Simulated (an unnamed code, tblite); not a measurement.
# KH with GFN1-xTB from a Python script

These are simulated results from tblite 0.8.0, not measurements. The cell was built from a prototype and was relaxed with r2SCAN in plane waves (unnamed code). Not every such cell is a known phase. All runs are without spin polarisation.

It is hexagonal, P6_3/mmc (No. 194); conventional cell a = 4.737 Å, c = 5.624 Å, 27.32 Å³ an atom. K has 5 H at 2.73–2.81 Å; H has 5 K at 2.73–2.81 Å.

tblite solves periodic systems at the zone centre alone, so the script builds a cluster of 2×2×2 conventional cells (32 atoms), which folds in a coarse mesh of k points.

run.py reads:

```python
import json
from ase import Atoms
from ase.build import make_supercell
from ase.units import Bohr, GPa, Hartree
from tblite.interface import Calculator

atoms = Atoms(['K', 'K', 'H', 'H'],
              cell=[[4.73699337, 0.0, 0.0], [-2.36849668, 4.10235659, 0.0], [0.0, 0.0, 5.62354537]],
              scaled_positions=[[0.333333333, 0.666666667, 0.25], [0.666666667, 0.333333333, 0.75], [0.666666667, 0.333333333, 0.25], [0.333333333, 0.666666667, 0.75]],
              pbc=True)
cluster = make_supercell(atoms, [[2, 0, 0], [0, 2, 0], [0, 0, 2]])
calc = Calculator('GFN1-xTB', cluster.numbers, cluster.positions / Bohr, lattice=cluster.cell[:] / Bohr, periodic=cluster.pbc)
calc.set('temperature', 0.02 / Hartree)
calc.set('max-iter', 150)
res = calc.singlepoint()
levels = res.get('orbital-energies') * Hartree
nv = round(res.get('orbital-occupations').sum() / 2)
cells = len(cluster) // len(atoms)
out = {'energy_per_cell': res.get('energy') * Hartree / cells, 'homo': levels[nv - 1], 'lumo': levels[nv],
       'stress': (-res.get('virial') * Hartree / cluster.get_volume() / GPa).tolist(), 'charges': res.get('charges')[:len(atoms)].tolist(), 'electrons': 2 * nv / cells}
json.dump(out, open('results.json', 'w'))
for key, value in out.items():
    print(key, value)
```

Command: `python run.py`.

What it printed:

```
------------------------------------------------------------
  cycle        total energy    energy error   density error
------------------------------------------------------------
      1     -8.141828146988  -8.0897032E+00   5.3988897E-01
      2      9.384868750981   1.7526697E+01   5.9276637E-01
      3     -14.58485453783  -2.3969723E+01   2.5045230E-01
      4     -8.731686410126   5.8531681E+00   2.1943011E-01
      5     -10.14644084865  -1.4147544E+00   2.0078991E-01
      6     -14.63305876730  -4.4866179E+00   5.4853205E-02
      7     -15.01071958563  -3.7766082E-01   8.6183956E-03
      8     -14.98931463833   2.1404947E-02   1.5481469E-02
      9     -15.01672008806  -2.7405450E-02   4.0161753E-03
     10     -15.01841294643  -1.6928584E-03   1.7469973E-03
     11     -15.01878028240  -3.6733597E-04   3.7731644E-04
     12     -15.01879764052  -1.7358119E-05   8.1401478E-05
     13     -15.01879846825  -8.2773537E-07   7.4989505E-06
------------------------------------------------------------

energy_per_cell -51.085290342727504
homo 10.68270401502351
lumo 16.01181297586706
stress [[-2.183852586152766, -0.009838247512985225, -0.00017136028430547073], [-0.009838247512985293, -2.1952127769365526, 9.893490683698078e-05], [-0.00017136028430547016, 9.893490683698086e-05, -3.218374296911752]]
charges [0.48188970687793736, 0.48345665622951983, -0.48243329558596054, -0.4826622404452092]
electrons 4.0
```

The cycle table is in hartree for the whole cluster, and the lines after it are in eV (the energy for one cell). The printed stress is in GPa and positive in compression, and the pressure is its mean diagonal.

GFN1-xTB gives a gap of 5.33 eV. On the same cell, plane-wave PBE (unnamed code, 6×6×4 k points and the special points) gives a gap of 3.49 eV and r2SCAN a gap of 3.72 eV; on shared hosts these took about 2.7 and 7.3 core-seconds on the 4-atom cell. Semilocal gaps usually lie below measured ones. xTB was fitted to molecules, so gaps, charges and pressures of solids can be far off, and the gap also depends on the size of the cluster.

The same script was run on cells scaled at fixed shape and fractional coordinates:

```csv
volume (Å³/atom),energy (meV/atom),"pressure (GPa, positive in compression)",gap (eV)
24.04,-44.7,-1.59,5.85
25.68,-24.7,-2.24,5.57
27.32,0.0,-2.53,5.33
28.96,26.4,-2.59,5.11
30.60,52.6,-2.53,4.91
```

The minimum lies beyond the smallest of these volumes.

xTB was fitted mostly to molecules, and a small cluster samples few k points, so gaps, pressures and kinks along a curve can be far from a solid's.
